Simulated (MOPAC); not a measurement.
# C4H3BrO (2-bromofuran) at AM1

What is the vertical ionisation energy of C4H3BrO (2-bromofuran) at AM1? 

The results are computed with MOPAC 23.2.5.

2 further runs of the same task are left out: 2 set aside as unsound or not needed.

## (1) The system as given

C4H3BrO has 9 atoms, charge 0, and is taken as a singlet. As SMILES, `Brc1ccco1`. The shape was relaxed beforehand at AM1.

Bond lengths: Br1–C2 1.839 Å, C2–C3 1.385 Å, C3–C4 1.444 Å, C4–C5 1.380 Å, C2–O6 1.406 Å, C5–O6 1.391 Å, C3–H7 1.087 Å, C4–H8 1.086 Å, C5–H9 1.087 Å. Some angles: Br1–C2–C3 131.7°, Br1–C2–O6 118.7°, C3–C2–O6 109.6°, C2–C3–C4 106.8°, C3–C4–C5 106.6°, C4–C5–O6 110.4°, C2–O6–C5 106.5°, C2–C3–H7 127.4°, C4–C3–H7 125.8°, C3–C4–H8 125.6°.

## (2) The harmonic vibrations at AM1

File c4h3bro.mop:

```
AM1 FORCE THERMO THREADS=1 AUX(PRECISION=6)
C4H3BrO

Br 0.715591 1 1.069248 1 -2.721656 1
C 0.262517 1 0.439928 1 -1.054003 1
C 0.663854 1 -0.685851 1 -0.354662 1
C -0.027404 1 -0.659485 1 0.913205 1
C -0.808922 1 0.478326 1 0.913764 1
O -0.653137 1 1.174967 1 -0.280321 1
H 1.362714 1 -1.451609 1 -0.682145 1
H 0.065492 1 -1.403232 1 1.699433 1
H -1.499211 1 0.941827 1 1.613509 1
```

Started as:

```console
$ mopac c4h3bro.mop
```

c4h3bro.out:

```text
MOPAC v23.2.5
AM1 CALCULATION RESULTS
[...]
           Empirical Formula: C4 H3 O Br  =     9 atoms
      MOLECULAR POINT GROUP   :   Cs
[...]
 DIPOLE           X         Y         Z       TOTAL
 POINT-CHG.     0.500     0.468    -0.001     0.685
 HYBRID         0.659     0.064    -0.000     0.662
 SUM            1.159     0.532    -0.001     1.275
          GRADIENT NORM =   0.10411
[...]
          ZERO POINT ENERGY      39.003 KCAL/MOL
[...]
 FREQUENCY           198.89         C 3 -- C 4         +14.6% (163.7%)      0.0%
[...]
 FREQUENCY           261.02         C 2 -- C 5         +11.8% (247.2%)      0.1%
[...]
 FREQUENCY          1672.04         C 2 -- C 3         +17.6% ( 74.1%)     99.5%
[...]
 FREQUENCY          3273.51         C 3 -- H 7         +87.5% ( 95.7%)    100.0%
[...]
 FREQUENCY          3278.85         C 4 -- H 8         +55.9% ( 76.6%)    100.0%
[...]
 FREQUENCY          3290.58         C 5 -- H 9         +53.4% ( 75.3%)    100.0%
[...]
   TEMP. (K)   PARTITION FUNCTION   H.O.F.    ENTHALPY  HEAT CAPACITY ENTROPY
                                   KCAL/MOL   CAL/MOLE    CAL/K/MOL  CAL/K/MOL
 298.00  VIB.     0.3320D+01                  1300.8141    10.9063     6.7500
         ROT.     0.2370D+06                   888.2803     2.9808    27.5738
         INT.     0.7868D+06                  2189.0944    13.8871    34.3238
         TRA.     0.1723D+28                  1480.4672     4.9680    40.8636
         TOT.                       12.678    3669.5616    18.8551    75.1874
 200.00  VIB.     0.1726D+01                   466.0618     6.2056     3.4155
         ROT.     0.1303D+06                   596.1613     2.9808    26.3851
[...]
           FORCE CONSTANT IN CARTESIAN COORDINATES (Millidynes/A)
    ATOM   CHEMICAL       X               Y               Z
   NUMBER   SYMBOL  FORCE CONSTANT  FORCE CONSTANT  FORCE CONSTANT
      1      Br        3.862697        0.372789        0.134858
      2       C       11.790235        9.640099        1.754468
      3       C        9.848372       14.875818        2.139161
      4       C       12.706376       12.200265        2.113566
      5       C       10.650105       14.661380        1.984499
      6       O        9.459157        9.369622        1.038649
      7       H        0.926944        5.739535        0.362635
      8       H        4.668159        2.017163        0.360278
      9       H        2.741243        4.016359        0.318181
[...]
 * JOB ENDED NORMALLY *
[...]
```

Run time: 0.2 s. Hardware: 1 thread of Arm Neoverse N1, shared host.

## (3) The doublet cation: the energy at AM1

File job.mop:

```
AM1 DISP UHF CHARGE=1 1SCF THREADS=1 AUX(PRECISION=6)
C4H3BrO, AM1

Br     0.715591 1     1.069248 1    -2.721656 1
C      0.262517 1     0.439928 1    -1.054003 1
C      0.663854 1    -0.685851 1    -0.354662 1
C     -0.027404 1    -0.659485 1     0.913205 1
C     -0.808922 1     0.478326 1     0.913764 1
O     -0.653137 1     1.174967 1    -0.280321 1
H      1.362714 1    -1.451609 1    -0.682145 1
H      0.065492 1    -1.403232 1     1.699433 1
H     -1.499211 1     0.941827 1     1.613509 1
```

Started as:

```console
$ mopac job.mop
```

job.out:

```text
MOPAC v23.2.5
AM1 CALCULATION RESULTS
[...]
           Empirical Formula: C4 H3 O Br  =     9 atoms
      MOLECULAR POINT GROUP   :   Cs
[...]
     SCF FIELD WAS ACHIEVED
[...]
                              SUM =        220.09044 KCAL/MOL = FINAL HEAT OF FORMATION
          TOTAL ENERGY            =      -1216.48448 EV
          ELECTRONIC ENERGY       =      -3764.25786 EV
          CORE-CORE REPULSION     =       2547.77338 EV
          COSMO AREA              =        127.32 SQUARE ANGSTROMS
          COSMO VOLUME            =        116.36 CUBIC ANGSTROMS
          IONIZATION POTENTIAL    =         15.821386 EV
          ALPHA SOMO LUMO (EV)    =        -15.821 -6.495
          BETA  SOMO LUMO (EV)    =        -16.482 -8.634
          NO. OF ALPHA ELECTRONS  =         16
          NO. OF BETA  ELECTRONS  =         15
          MOLECULAR WEIGHT        =        146.9711         POINT GROUP:  Cs
[...]
                             CARTESIAN COORDINATES
   1   Br        0.715591000     1.069248000    -2.721656000
   2    C        0.262517000     0.439928000    -1.054003000
   3    C        0.663854000    -0.685851000    -0.354662000
   4    C       -0.027404000    -0.659485000     0.913205000
   5    C       -0.808922000     0.478326000     0.913764000
   6    O       -0.653137000     1.174967000    -0.280321000
   7    H        1.362714000    -1.451609000    -0.682145000
   8    H        0.065492000    -1.403232000     1.699433000
   9    H       -1.499211000     0.941827000     1.613509000
           Empirical Formula: C4 H3 O Br  =     9 atoms
      MOLECULAR POINT GROUP   :   Cs
[...]
              NET ATOMIC CHARGES AND DIPOLE CONTRIBUTIONS
  ATOM NO.   TYPE          CHARGE      No. of ELECS.   s-Pop       p-Pop
    1         Br           0.381310        6.6187     1.97240     4.64629
    2          C          -0.001162        4.0012     1.29107     2.71009
    3          C          -0.051705        4.0517     1.25319     2.79852
    4          C          -0.133077        4.1331     1.25007     2.88301
    5          C           0.147025        3.8530     1.29055     2.56243
    6          O          -0.071911        6.0719     1.88088     4.19103
    7          H           0.235560        0.7644     0.76444
    8          H           0.234447        0.7656     0.76555
    9          H           0.259514        0.7405     0.74049
 DIPOLE           X         Y         Z       TOTAL
 POINT-CHG.    -0.997    -2.745     5.424     6.160
 HYBRID        -0.134    -0.225     0.544     0.604
 SUM           -1.131    -2.970     5.968     6.761
[...]
                    (S**2)  =    0.785706
[...]
 * JOB ENDED NORMALLY *
[...]
```

Run time: 0.04 s. Hardware: 1 thread of Arm Neoverse N1, shared host.

## (4) What came out

At AM1:

| quantity | value |
| --- | --- |
| run 2, AM1: heat of formation | 12.7 kcal/mol |
| run 2, AM1: lowest harmonic wavenumber | 199 cm⁻¹ |
| run 2, AM1: highest harmonic wavenumber | 3291 cm⁻¹ |
| run 2, AM1: zero-point energy | 163.2 kJ/mol |
| doublet cation: total energy | -44.70498 Eh |
| doublet cation: HOMO energy (over α and β) | -15.82 eV |
| doublet cation: LUMO energy (over α and β) | -8.63 eV |
| doublet cation: heat of formation | 220.1 kcal/mol |
| doublet cation: ⟨S²⟩ | 0.786 |
| vertical ionisation energy (to the doublet cation) | 8.994 eV |

Removing an electron at fixed nuclei costs 8.99 eV (868 kJ/mol). All 21 modes (run 2, AM1) are real, so the shape is a minimum at this level.
